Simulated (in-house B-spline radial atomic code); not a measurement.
# No¹²⁺: excited configurations in jj coupling

Aim: the energies of several excited configurations of No¹²⁺ above a reference configuration, each from its own self-consistent run.

Program: in-house B-spline radial atomic code version 1. Level of theory: Dirac-Hartree-Fock, average of configuration, Fermi nucleus, basis-set limit. These are calculated values, not measurements, unless marked.

### 1 What is computed

* element: nobelium (Z = 102)
* charge: +12
* electrons: 90
* configuration: 1s2 2s2 2p6 3s2 3p6 3d10 4s2 4p6 4d10 4f14 5s2 5p6 5d10 5f-4 6s2 6p6
* Hamiltonian: Dirac-Coulomb
* nucleus: Fermi, rms radius 5.899 fm

In configurations, a minus sign after the shell means j = l − 1/2 and a plus sign j = l + 1/2; the count of electrons follows.

Input settings:

```ini
Z = 102
electrons = 90.0
configuration = 1s2 2s2 2p6 3s2 3p6 3d10 4s2 4p6 4d10 4f14 5s2 5p6 5d10 5f-4 6s2 6p6
hamiltonian = dirac
method = hf
spin_polarised = False
nucleus = fermi
rms_radius = 5.8989240695087215
mass_number = 259
atomic_mass = 259.100998364
speed_of_light = 137.035999084
```

From the earlier run of the reference: total energy -36698.784071 hartree. Levels, eight at most:

```
orbital  occupation  energy (eV)  <r> (bohr)
  5p1/2           2      -668.93      0.5587
  5p3/2           4      -550.12      0.6305
  5d3/2           4      -417.64      0.6772
  5d5/2           6      -392.16      0.6989
  6s1/2           2      -283.54       1.071
  6p1/2           2      -247.64       1.124
  5f5/2           4      -243.27      0.8112
  6p3/2           4      -215.23       1.262
```

### 2 Run with 1s2 2s2 2p6 3s2 3p6 3d10 4s2 4p6 4d10 4f14 5s2 5p6 5d10 5f-1 5f+2 6s2 6p6 10p-1

Settings: those of step 1 with these lines changed.

```diff
@@ -2,3 +2,3 @@
 electrons = 90.0
-configuration = 1s2 2s2 2p6 3s2 3p6 3d10 4s2 4p6 4d10 4f14 5s2 5p6 5d10 5f-4 6s2 6p6
+configuration = 1s2 2s2 2p6 3s2 3p6 3d10 4s2 4p6 4d10 4f14 5s2 5p6 5d10 5f-1 5f+2 6s2 6p6 10p-1
 hamiltonian = dirac
```

Main fields of the result record, rounded:

```text
{
  "status": "converged",
  "scf [iteration, energy, orbital gradient]": [
    [1, -36648.9831811, 2.64],
    [2, -36686.2698231, 0.622],
    [3, -36690.7304718, 0.201],
    [4, -36691.1593345, 0.073],
    [5, -36691.2136168, 0.0202],
    [6, -36691.2186193, 0.00646],
    [7, -36691.2189915, 0.000365],
    [8, -36691.2189927, 2.55e-05],
    [9, -36691.2189927, 5.69e-07]
  ],
  "energy [hartree]": {"total": -36691.2189927, "kinetic": 47909.0346147, "nuclear": -96635.7941315, "coulomb": 12587.3138091, "exact_exchange": -551.77328502},
  "breit [hartree]": {"gaunt": 61.72238, "retardation": -6.412177, "frequency_dependence": -1.660676},
  "qed [hartree]": {"self_energy": 54.03245, "uehling": -16.03183, "wichmann_kroll": 0.9477406},
  "recoil [hartree]": 0.04154734,
  "total_with_corrections [hartree]": -36598.5795486,
  "orbitals [hartree, bohr; first row names the columns]": [
    ["name", "occ", "eps", "<r>"],
    ["1s1/2", 2.0, -5536.642, 0.01162],
    ["2s1/2", 2.0, -1092.9876, 0.047831],
    ["2p1/2", 2.0, -1057.4783, 0.038109],
    ["2p3/2", 4.0, -818.95992, 0.049767],
    ["3s1/2", 2.0, -295.75455, 0.12524],
    ["3p1/2", 2.0, -279.43474, 0.11694],
    ["3p3/2", 4.0, -222.52754, 0.13767],
    ["3d3/2", 4.0, -197.44361, 0.11816],
    ["3d5/2", 6.0, -186.77141, 0.12407],
    ["4s1/2", 2.0, -88.857305, 0.26963],
    ["4p1/2", 2.0, -81.202034, 0.26643],
    ["4p3/2", 4.0, -65.403783, 0.30448],
    ["4d3/2", 4.0, -53.419867, 0.29775],
    ["4d5/2", 6.0, -50.634594, 0.30865],
    ["4f5/2", 6.0, -34.851041, 0.29076],
    ["4f7/2", 8.0, -34.086702, 0.29588],
    ["5s1/2", 2.0, -28.702159, 0.54288],
    ["5p1/2", 2.0, -25.354242, 0.55648],
    ["5p3/2", 4.0, -21.077457, 0.6284],
    ["5d3/2", 4.0, -15.950654, 0.67232],
    ["5d5/2", 6.0, -15.305709, 0.6946],
    ["5f5/2", 1.0, -9.6443055, 0.79884],
    ["5f7/2", 2.0, -9.5184873, 0.81059],
    ["6s1/2", 2.0, -11.056272, 1.0567],
    ["6p1/2", 2.0, -9.6746524, 1.1086],
    ["6p3/2", 4.0, -8.47568, 1.2377],
    ["10p1/2", 1.0, -1.6052247, 6.0408]
  ],
  "sum_r [bohr^k]": {"-1": 947.7625, "1": 41.40209, "2": 66.74273},
  "energy_minus_base [hartree]": 7.56507862,
  "energy_minus_base_with_corrections [hartree]": 7.56741176
}
```

It took 1.3 s on 1 thread, shared host.

energy_minus_base is the energy less that of the reference run.

### 3 Run with 1s2 2s2 2p6 3s2 3p6 3d10 4s2 4p6 4d10 4f14 5s2 5p6 5d-4 5d+5 5f-3 5f+1 6s2 6p6 8f+1

Input settings:

```ini
Z = 102
electrons = 90.0
configuration = 1s2 2s2 2p6 3s2 3p6 3d10 4s2 4p6 4d10 4f14 5s2 5p6 5d-4 5d+5 5f-3 5f+1 6s2 6p6 8f+1
hamiltonian = dirac
method = hf
spin_polarised = False
nucleus = fermi
rms_radius = 5.8989240695087215
mass_number = 259
atomic_mass = 259.100998364
speed_of_light = 137.035999084
```

Main fields:

```text
{
  "status": "converged",
  "scf [iteration, energy, orbital gradient]": [
    [1, -36641.8684974, 2.64],
    [2, -36680.8159193, 0.651],
    [3, -36685.7310945, 0.21],
    [4, -36686.183261, 0.0765],
    [5, -36686.2399822, 0.0199],
    [6, -36686.2457967, 0.00691],
    [7, -36686.2462101, 0.000984],
    [8, -36686.2462094, 0.00119],
    [9, -36686.24621, 0.000442],
    [10, -36686.2462101, 2.39e-05],
    [11, -36686.2462101, 8.26e-06],
    [12, -36686.2462101, 1.49e-06],
    [13, -36686.2462101, 2.28e-07]
  ],
  "energy [hartree]": {"total": -36686.2462101, "kinetic": 47904.2344821, "nuclear": -96624.7961213, "coulomb": 12585.0097116, "exact_exchange": -550.694282558},
  "breit [hartree]": {"gaunt": 61.71246, "retardation": -6.409319, "frequency_dependence": -1.660316},
  "qed [hartree]": {"self_energy": 54.03116, "uehling": -16.03205, "wichmann_kroll": 0.9477527},
  "recoil [hartree]": 0.04154577,
  "total_with_corrections [hartree]": -36593.6149873,
  "orbitals [hartree, bohr; first row names the columns]": [
    ["name", "occ", "eps", "<r>"],
    ["1s1/2", 2.0, -5536.7523, 0.01162],
    ["2s1/2", 2.0, -1093.0756, 0.04783],
    ["2p1/2", 2.0, -1057.5787, 0.038109],
    ["2p3/2", 4.0, -819.04034, 0.049765],
    ["3s1/2", 2.0, -295.78647, 0.12523],
    ["3p1/2", 2.0, -279.48556, 0.11693],
    ["3p3/2", 4.0, -222.5488, 0.13766],
    ["3d3/2", 4.0, -197.51234, 0.11816],
    ["3d5/2", 6.0, -186.78369, 0.12407],
    ["4s1/2", 2.0, -88.875119, 0.26963],
    ["4p1/2", 2.0, -81.231162, 0.26642],
    ["4p3/2", 4.0, -65.417764, 0.30446],
    ["4d3/2", 4.0, -53.452836, 0.29775],
    ["4d5/2", 6.0, -50.634622, 0.30897],
    ["4f5/2", 6.0, -34.909127, 0.29061],
    ["4f7/2", 8.0, -34.082689, 0.29585],
    ["5s1/2", 2.0, -28.675825, 0.54242],
    ["5p1/2", 2.0, -25.402355, 0.55656],
    ["5p3/2", 4.0, -20.976375, 0.62769],
    ["5d3/2", 4.0, -16.070039, 0.67197],
    ["5d5/2", 5.0, -15.2284, 0.69324],
    ["5f5/2", 3.0, -9.650088, 0.79632],
    ["5f7/2", 1.0, -9.3951992, 0.81643],
    ["6s1/2", 2.0, -11.007257, 1.0559],
    ["6p1/2", 2.0, -9.6503138, 1.1059],
    ["6p3/2", 4.0, -8.416326, 1.2375],
    ["8f7/2", 1.0, -2.0366631, 4.452]
  ],
  "sum_r [bohr^k]": {"-1": 947.6547, "1": 39.88508, "2": 48.59151},
  "energy_minus_base [hartree]": 12.5378612,
  "energy_minus_base_with_corrections [hartree]": 12.531973
}
```

Wall time 1.6 s (1 thread, shared host).

### 4 Run with 1s2 2s2 2p6 3s2 3p6 3d10 4s2 4p6 4d10 4f14 5s2 5p6 5d10 5f-1 5f+3 6s2 6p-1 6p+4 7s1

Input settings:

```ini
Z = 102
electrons = 90.0
configuration = 1s2 2s2 2p6 3s2 3p6 3d10 4s2 4p6 4d10 4f14 5s2 5p6 5d10 5f-1 5f+3 6s2 6p-1 6p+4 7s1
hamiltonian = dirac
method = hf
spin_polarised = False
nucleus = fermi
rms_radius = 5.8989240695087215
mass_number = 259
atomic_mass = 259.100998364
speed_of_light = 137.035999084
```

Main fields:

```text
{
  "status": "converged",
  "scf [iteration, energy, orbital gradient]": [
    [1, -36651.1752531, 2.64],
    [2, -36688.4562252, 0.724],
    [3, -36694.0246355, 0.23],
    [4, -36694.520297, 0.0795],
    [5, -36694.5758961, 0.024],
    [6, -36694.5820519, 0.00671],
    [7, -36694.5824981, 0.000294],
    [8, -36694.5824988, 2.59e-05],
    [9, -36694.5824988, 7.83e-07]
  ],
  "energy [hartree]": {"total": -36694.5824988, "kinetic": 47908.5379295, "nuclear": -96688.2760264, "coulomb": 12636.7709536, "exact_exchange": -551.615355462},
  "breit [hartree]": {"gaunt": 61.69756, "retardation": -6.409814, "frequency_dependence": -1.660983},
  "qed [hartree]": {"self_energy": 54.03315, "uehling": -16.0321, "wichmann_kroll": 0.9477309},
  "recoil [hartree]": 0.0415564,
  "total_with_corrections [hartree]": -36601.9654026,
  "orbitals [hartree, bohr; first row names the columns]": [
    ["name", "occ", "eps", "<r>"],
    ["1s1/2", 2.0, -5536.1172, 0.01162],
    ["2s1/2", 2.0, -1092.4114, 0.04783],
    ["2p1/2", 2.0, -1056.9025, 0.038109],
    ["2p3/2", 4.0, -818.38034, 0.049766],
    ["3s1/2", 2.0, -295.14284, 0.12523],
    ["3p1/2", 2.0, -278.81279, 0.11694],
    ["3p3/2", 4.0, -221.91786, 0.13767],
    ["3d3/2", 4.0, -196.82659, 0.11815],
    ["3d5/2", 6.0, -186.16619, 0.12408],
    ["4s1/2", 2.0, -88.259734, 0.26965],
    ["4p1/2", 2.0, -80.590858, 0.26652],
    ["4p3/2", 4.0, -64.811423, 0.30453],
    ["4d3/2", 4.0, -52.821858, 0.29781],
    ["4d5/2", 6.0, -50.044815, 0.30874],
    ["4f5/2", 6.0, -34.249705, 0.2909],
    ["4f7/2", 8.0, -33.502355, 0.29598],
    ["5s1/2", 2.0, -28.149439, 0.54363],
    ["5p1/2", 2.0, -24.775405, 0.55839],
    ["5p3/2", 4.0, -20.562817, 0.62996],
    ["5d3/2", 4.0, -15.413821, 0.67381],
    ["5d5/2", 6.0, -14.836898, 0.69749],
    ["5f5/2", 1.0, -9.1406583, 0.80536],
    ["5f7/2", 3.0, -9.0436072, 0.81838],
    ["6s1/2", 2.0, -10.5785, 1.0631],
    ["6p1/2", 1.0, -9.2903001, 1.1171],
    ["6p3/2", 4.0, -8.0865125, 1.2526],
    ["7s1/2", 1.0, -5.2944461, 1.899]
  ],
  "sum_r [bohr^k]": {"-1": 948.2771, "1": 37.11113, "2": 29.90765},
  "energy_minus_base [hartree]": 4.20157259,
  "energy_minus_base_with_corrections [hartree]": 4.18155771
}
```

Run time: 1.2 s. Hardware: 1 thread, shared host.

### 5 Run with 1s2 2s2 2p6 3s2 3p6 3d10 4s2 4p6 4d10 4f14 5s2 5p6 5d-3 5d+6 5f-3 5f+1 6s2 6p6 6g+1

Input settings:

```ini
Z = 102
electrons = 90.0
configuration = 1s2 2s2 2p6 3s2 3p6 3d10 4s2 4p6 4d10 4f14 5s2 5p6 5d-3 5d+6 5f-3 5f+1 6s2 6p6 6g+1
hamiltonian = dirac
method = hf
spin_polarised = False
nucleus = fermi
rms_radius = 5.8989240695087215
mass_number = 259
atomic_mass = 259.100998364
speed_of_light = 137.035999084
```

Main fields:

```text
{
  "status": "converged",
  "scf [iteration, energy, orbital gradient]": [
    [1, -36641.3134049, 2.64],
    [2, -36680.4229866, 0.664],
    [3, -36685.6825445, 0.213],
    [4, -36686.1622009, 0.0784],
    [5, -36686.2230293, 0.0232],
    [6, -36686.2289197, 0.00715],
    [7, -36686.2293815, 0.000384],
    [8, -36686.2293828, 3.69e-05],
    [9, -36686.2293828, 1.19e-06],
    [10, -36686.2293828, 8.54e-08]
  ],
  "energy [hartree]": {"total": -36686.2293828, "kinetic": 47902.763374, "nuclear": -96637.6369398, "coulomb": 12599.1483202, "exact_exchange": -550.504137198},
  "breit [hartree]": {"gaunt": 61.70118, "retardation": -6.408947, "frequency_dependence": -1.660832},
  "qed [hartree]": {"self_energy": 54.03261, "uehling": -16.03209, "wichmann_kroll": 0.9477545},
  "recoil [hartree]": 0.04155639,
  "total_with_corrections [hartree]": -36593.608155,
  "orbitals [hartree, bohr; first row names the columns]": [
    ["name", "occ", "eps", "<r>"],
    ["1s1/2", 2.0, -5536.6266, 0.01162],
    ["2s1/2", 2.0, -1092.9416, 0.04783],
    ["2p1/2", 2.0, -1057.4331, 0.038108],
    ["2p3/2", 4.0, -818.91541, 0.049765],
    ["3s1/2", 2.0, -295.63891, 0.12523],
    ["3p1/2", 2.0, -279.33438, 0.11693],
    ["3p3/2", 4.0, -222.40228, 0.13766],
    ["3d3/2", 4.0, -197.34797, 0.11816],
    ["3d5/2", 6.0, -186.64656, 0.12406],
    ["4s1/2", 2.0, -88.714452, 0.26961],
    ["4p1/2", 2.0, -81.053313, 0.26644],
    ["4p3/2", 4.0, -65.259938, 0.30442],
    ["4d3/2", 4.0, -53.259708, 0.29811],
    ["4d5/2", 6.0, -50.490642, 0.30856],
    ["4f5/2", 6.0, -34.735599, 0.2905],
    ["4f7/2", 8.0, -33.928552, 0.29585],
    ["5s1/2", 2.0, -28.4974, 0.54242],
    ["5p1/2", 2.0, -25.118436, 0.55608],
    ["5p3/2", 4.0, -20.855412, 0.6278],
    ["5d3/2", 3.0, -15.878439, 0.67185],
    ["5d5/2", 6.0, -15.063618, 0.69373],
    ["5f5/2", 3.0, -9.4055997, 0.79967],
    ["5f7/2", 1.0, -9.309028, 0.80946],
    ["6s1/2", 2.0, -10.843457, 1.0572],
    ["6p1/2", 2.0, -9.4751781, 1.109],
    ["6p3/2", 4.0, -8.2642453, 1.2396],
    ["6g9/2", 1.0, -2.8035938, 2.5898]
  ],
  "sum_r [bohr^k]": {"-1": 947.7806, "1": 38.06472, "2": 34.2305},
  "energy_minus_base [hartree]": 12.5546885,
  "energy_minus_base_with_corrections [hartree]": 12.5388053
}
```

It took 1.4 s on 1 thread, shared host.

### 6 The excitation energies

| net move | configuration | energy above the reference (eV) | with Breit, QED, recoil (eV) | largest <r> (bohr) |
| --- | --- | --- | --- | --- |
| 3×5f5/2, 6p1/2 → 3×5f7/2, 7s | 1s2 2s2 2p6 3s2 3p6 3d10 4s2 4p6 4d10 4f14 5s2 5p6 5d10 5f-1 5f+3 6s2 6p-1 6p+4 7s1 | 114.33 | 113.79 | 1.90 |
| 3×5f5/2 → 10p1/2, 2×5f7/2 | 1s2 2s2 2p6 3s2 3p6 3d10 4s2 4p6 4d10 4f14 5s2 5p6 5d10 5f-1 5f+2 6s2 6p6 10p-1 | 205.86 | 205.92 | 6.04 |
| 5d5/2, 5f5/2 → 5f7/2, 8f7/2 | 1s2 2s2 2p6 3s2 3p6 3d10 4s2 4p6 4d10 4f14 5s2 5p6 5d-4 5d+5 5f-3 5f+1 6s2 6p6 8f+1 | 341.17 | 341.01 | 4.45 |
| 5d3/2, 5f5/2 → 5f7/2, 6g9/2 | 1s2 2s2 2p6 3s2 3p6 3d10 4s2 4p6 4d10 4f14 5s2 5p6 5d-3 5d+6 5f-3 5f+1 6s2 6p6 6g+1 | 341.63 | 341.20 | 2.59 |

What this shows: At the bottom stands 3×5f5/2, 6p1/2 → 3×5f7/2, 7s (114.33 eV), at the top 5d3/2, 5f5/2 → 5f7/2, 6g9/2 (341.63 eV). Koopmans' estimate of the ionisation threshold is 215.23 eV; 2 configurations exceed it by over 2 % and could autoionise. Two partly filled shells share a symmetry and can mix in the average, which may lower the energy, for: 5d5/2, 5f5/2 → 5f7/2, 8f7/2. These are averages over configurations, without correlation, not spectroscopic levels.
